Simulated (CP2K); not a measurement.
# GaH2ClO (SMILES [OH][GaH][Cl]) at PM6, part 2 of 2

CP2K 2026.2. The steps go on from the part before.

### 3 The doublet anion at the same level

job.inp reads:

```
&GLOBAL
    PROJECT_NAME job
    RUN_TYPE ENERGY_FORCE
    PRINT_LEVEL MEDIUM
&END

&FORCE_EVAL
    METHOD QUICKSTEP
    &DFT
        CHARGE -1
        MULTIPLICITY 2
        SPIN_POLARIZED T
        ! Quickstep
        &QS
            METHOD PM6
            EPS_DEFAULT 1.0E-10
            &SE
                &COULOMB
                    CUTOFF [angstrom] 50
                    RC_RANGE [angstrom] 0
                &END
                &EXCHANGE
                    CUTOFF [angstrom] 50
                    RC_RANGE [angstrom] 0
                &END
            &END
        &END
        &POISSON
            PERIODIC NONE
            POISSON_SOLVER ANALYTIC
        &END
        ! self-consistent field
        &SCF
            SCF_GUESS ATOMIC
            EPS_SCF 1.0E-06
            MAX_SCF 100
            ADDED_MOS 2
            &DIAGONALIZATION
                ALGORITHM STANDARD
            &END
            &MIXING
                METHOD DIRECT_P_MIXING
                ALPHA 0.4
            &END
        &END
        ! extra output
        &PRINT
            &MOMENTS
                PERIODIC F
                REFERENCE COM
                MAX_MOMENT 1
            &END
            &MO ON
                ENERGIES T
                OCCUPATION_NUMBERS T
                NDIGITS 6
                &EACH
                    QS_SCF 0
                &END
                ADD_LAST NUMERIC
            &END
            &HIRSHFELD OFF
            &END
        &END
    &END
    ! structure
    &SUBSYS
        &CELL
            ABC [angstrom] 19.1 19.2 17.1
            PERIODIC NONE
        &END
        &COORD
            O     -1.152400     0.516000    -0.496900
            Ga     0.470000     0.208100     0.146200
            Cl     0.927500    -1.856600     0.504600
            H     -1.672300    -0.281800    -0.622300
            H      1.477200     1.340600     0.426900
        &END
        &TOPOLOGY
            &CENTER_COORDINATES
            &END
        &END
    &END
    ! extra output
    &PRINT
        &FORCES ON
        &END
    &END
&END
```

On the command line:

```sh
$ OMP_NUM_THREADS=1 cp2k.psmp -i job.inp -o job.out
```

The log of the run:

```text
CP2K| version string:                                       CP2K version 2026.2
 CP2K| Input file name                                                   job.inp

 GLOBAL| Basis set file name                                           BASIS_SET
 GLOBAL| Potential file name                                           POTENTIAL
 GLOBAL| Coordinate file name                                      __STD_INPUT__
 GLOBAL| Method name                                                        CP2K
 GLOBAL| Project name                                                        job
 GLOBAL| Run type                                                   ENERGY_FORCE
 GLOBAL| FFT library                                                       FFTW3
 GLOBAL| Diagonalization library                                       ScaLAPACK
 GLOBAL| Global print level                                               MEDIUM
 GLOBAL| Total number of message passing processes                             1
 GLOBAL| Number of threads for this process                                    1
 GLOBAL| CPU model name           Intel(R) Xeon(R) Platinum 8259CL CPU @ 2.50GHz

 CELL| Volume [angstrom^3]:                                          6270.912000
 CELL| Vector a [angstrom]:      19.100     0.000     0.000   |a| =    19.100000
 CELL| Vector b [angstrom]:       0.000    19.200     0.000   |b| =    19.200000
 CELL| Vector c [angstrom]:       0.000     0.000    17.100   |c| =    17.100000
 CELL| Angle (b,c), alpha [degree]:                                    90.000000
 CELL| Angle (a,c), beta  [degree]:                                    90.000000
 CELL| Angle (a,b), gamma [degree]:                                    90.000000
 CELL| Numerically orthorhombic:                                             YES
 CELL| Periodicity                                                          NONE

 GENERATE|  Preliminary Number of Bonds generated:                             0
 GENERATE|  Achieved consistency in connectivity generation.

                                   2008 - 2015

 SEMIEMPIRICAL|                             Coulomb Integral cutoff/taper values
 SEMIEMPIRICAL| Cutoff [a.u.]                                             94.486
 SEMIEMPIRICAL| Taper  [a.u.]                                             94.486
 SEMIEMPIRICAL| Range  [a.u.]                                              0.000

 SEMIEMPIRICAL|                            Exchange Integral cutoff/taper values
 SEMIEMPIRICAL| Cutoff [a.u.]                                             94.486
 SEMIEMPIRICAL| Taper  [a.u.]                                             94.486
 SEMIEMPIRICAL| Range  [a.u.]                                              0.000

 ATOMIC KIND INFORMATION

  1. Atomic kind: O                                     Number of atoms:       1

     Orbital Basis Set                                             Oxygen_STO-6G

       Number of orbital shell sets:                                           2
       Number of orbital shells:                                               2
       Number of primitive Cartesian functions:                               12
       Number of Cartesian basis functions:                                    4
       Number of spherical basis functions:                                    4
       Norm type:                                                              2

     AE Potential information for                                         Oxygen
       Gaussian exponent of the core charge distribution:               3.753049
       Electronic configuration (s p d ...):                       2   4   0   0

  2. Atomic kind: Ga                                    Number of atoms:       1

     Orbital Basis Set                                            Gallium_STO-6G

       Number of orbital shell sets:                                           2
       Number of orbital shells:                                               2
       Number of primitive Cartesian functions:                               12
       Number of Cartesian basis functions:                                    4
       Number of spherical basis functions:                                    4
       Norm type:                                                              2

     AE Potential information for                                        Gallium
       Gaussian exponent of the core charge distribution:               1.259763
       Electronic configuration (s p d ...):                       2   1   0   0

  3. Atomic kind: Cl                                    Number of atoms:       1

     Orbital Basis Set                                           Chlorine_STO-6G

       Number of orbital shell sets:                                           3
       Number of orbital shells:                                               3
       Number of primitive Cartesian functions:                               18
       Number of Cartesian basis functions:                                   10
       Number of spherical basis functions:                                    9
       Norm type:                                                              2

     AE Potential information for                                       Chlorine
       Gaussian exponent of the core charge distribution:               2.040608
       Electronic configuration (s p d ...):                       2   5   0   0

  4. Atomic kind: H                                     Number of atoms:       2

     Orbital Basis Set                                           Hydrogen_STO-6G

[... 85 lines left out ...]
  Step     Update method      Time    Convergence         Total energy    Change
[... 32 lines left out ...]
  *** SCF run converged in    30 steps ***

  Core-core repulsion energy [eV]:                            613.47406988913872
  Core Hamiltonian energy [eV]:                             -1071.70620938192565
  Two-electron integral energy [eV]:                         -354.16805549659784
  Electronic energy [eV]:                                   -1248.79023713022457

  Total energy [eV]:                                         -635.31616724108574

  Atomic reference energy [eV]:                               630.91170071476836
  Heat of formation [kcal/mol]:                              -101.56941905146729

 MO| ALPHA EIGENVALUES AND OCCUPATION NUMBERS
 MO|
 MO|  Index      Eigenvalue [a.u.]        Eigenvalue [eV]             Occupation
 MO|      1              -0.862016             -23.456660               1.000000
 MO|      2              -0.785491             -21.374310               1.000000
 MO|      3              -0.498366             -13.561229               1.000000
[... 8 lines of this table left out ...]
 MO|     12               0.263595               7.172777               0.000000
 MO| Sum:                                                              10.000000
 MO| E(Fermi):           -0.036665 a.u.         -0.997713 eV
 MO| Band gap:            0.239673 a.u.          6.521834 eV

 MO| BETA EIGENVALUES AND OCCUPATION NUMBERS
 MO|
 MO|  Index      Eigenvalue [a.u.]        Eigenvalue [eV]             Occupation
 MO|      1              -0.834979             -22.720933               1.000000
 MO|      2              -0.740393             -20.147127               1.000000
 MO|      3              -0.474607             -12.914716               1.000000
[... 7 lines of this table left out ...]
 MO|     11               0.253348               6.893961               0.000000
 MO| Sum:                                                               9.000000
 MO| E(Fermi):           -0.189370 a.u.         -5.153033 eV
 MO| Band gap:            0.409352 a.u.         11.139030 eV

 POPULATION ANALYSIS

 # Atom  Element  Kind  Atomic population (alpha,beta)   Net charge  Spin moment
      1     O        1           3.433076     3.263180    -0.696256     0.169897
      2     Ga       2           1.741352     1.338765    -0.080117     0.402587
      3     Cl       3           3.896599     3.629543    -0.526142     0.267055
      4     H        4           0.337863     0.352656     0.309481    -0.014793
      5     H        4           0.591110     0.415855    -0.006965     0.175254
 # Total charge and spin        10.000000     9.000000    -1.000000

 SE_DIPOLE| Dipole type                                             non-periodic
 SE_DIPOLE| Moment [a.u.]          -0.07598550      -0.51047470       0.01697312
 SE_DIPOLE| Moment [Debye]         -0.19313586      -1.29749714       0.04314137
 SE_DIPOLE| Derivative [a.u.]       0.00000000       0.00000000       0.00000000

 ENERGY| Total FORCE_EVAL ( QS ) energy [hartree]            -23.347440563489236

 FORCES| Atomic forces [hartree/bohr]
 FORCES|   Atom     x               y               z               |f|
 FORCES|      1 -4.86115480E-02  1.01482021E-02 -1.93528598E-02   5.32972963E-02
 FORCES|      2  4.94944004E-02  3.15007430E-02  1.59900239E-02   6.08084973E-02
 FORCES|      3  1.21286775E-02 -4.75129485E-02  8.84671622E-03   4.98281996E-02
 FORCES|      4 -2.56239934E-03  5.80798080E-03 -1.49968123E-03   6.52285023E-03
 FORCES|      5 -1.04491305E-02  5.60225772E-05 -3.98419911E-03   1.11830814E-02
 FORCES| Sum    -1.66533454E-16  3.05311332E-16 -6.93889390E-17
 FORCES| Total atomic force                                       3.54631112E-16

 MEMORY| Estimated peak process memory [MiB]                                 188

 -------------------------------------------------------------------------------
 ----                             MULTIGRID INFO                            ----
 -------------------------------------------------------------------------------
 total grid count     :          2352              cutoff [a.u.]            1.00

 -------------------------------------------------------------------------------
 -                                                                             -
 -                                T I M I N G                                  -
 -                                                                             -
 -------------------------------------------------------------------------------
 SUBROUTINE                       CALLS  ASD         SELF TIME        TOTAL TIME
                                MAXIMUM       AVERAGE  MAXIMUM  AVERAGE  MAXIMUM
 CP2K                                 1  1.0    0.007    0.007    0.200    0.200
 qs_forces                            1  2.0    0.000    0.000    0.181    0.181
 qs_energies                          1  3.0    0.000    0.000    0.176    0.176
 scf_env_do_scf                       1  4.0    0.000    0.000    0.172    0.172
 scf_env_do_scf_inner_loop           30  5.0    0.002    0.002    0.172    0.172
 qs_scf_new_mos                      30  6.0    0.001    0.001    0.134    0.134
 calculate_dm_sparse                 60  7.0    0.001    0.001    0.080    0.080
 cp_dbcsr_plus_fm_fm_t               60  8.0    0.001    0.001    0.080    0.080
 dbcsr_multiply_generic              60  9.0    0.004    0.004    0.058    0.058
 make_m2s                           120 10.0    0.002    0.002    0.032    0.032
 rebuild_ks_matrix                   31  6.9    0.000    0.000    0.032    0.032
 build_se_fock_matrix                31  7.9    0.001    0.001    0.032    0.032
 qs_ks_update_qs_env                 30  6.0    0.000    0.000    0.031    0.031
 build_fock_matrix_coulomb           31  8.9    0.005    0.005    0.023    0.023
 dbcsr_complete_redistribute        180  9.3    0.008    0.008    0.023    0.023
 -------------------------------------------------------------------------------

 -------------------------------------------------------------------------------
```

Run time: 1.6 s. Hardware: 1 thread of Intel Xeon Platinum 8259CL at 2.50GHz (Skylake/Cascade Lake), shared host; peak memory 0.19 GiB.

### 4 Results

What follows sums up all 2 parts.

Level: PM6.

| quantity | value |
| --- | --- |
| singlet GaH2ClO: total energy | -23.31759 Eh |
| singlet GaH2ClO: dipole moment | 0.76 D |
| singlet GaH2ClO: HOMO energy | -11.42 eV |
| singlet GaH2ClO: LUMO energy | -0.62 eV |
| singlet GaH2ClO: HOMO–LUMO gap | 10.80 eV |
| singlet GaH2ClO: heat of formation at this unrelaxed shape | -82.8 kcal/mol |
| singlet GaH2ClO: largest force on an atom | 2.354 eV/Å |
| doublet anion: total energy | -23.34744 Eh |
| doublet anion: HOMO energy (highest over α and β) | -1.00 eV |
| doublet anion: LUMO energy (lowest over α and β) | 5.52 eV |
| doublet anion: heat of formation at this unrelaxed shape | -101.6 kcal/mol |
| doublet anion: largest force on an atom | 3.127 eV/Å |
| vertical electron affinity (to the doublet anion) | 0.812 eV |

**Reading.** At fixed nuclei the extra electron is bound by 0.81 eV (78.4 kJ/mol). The largest force (singlet GaH2ClO) is 2.35 eV/Å: the shape isn't a stationary point for this species at this level. A minimal valence basis can't be trusted even for the sign of an electron affinity.
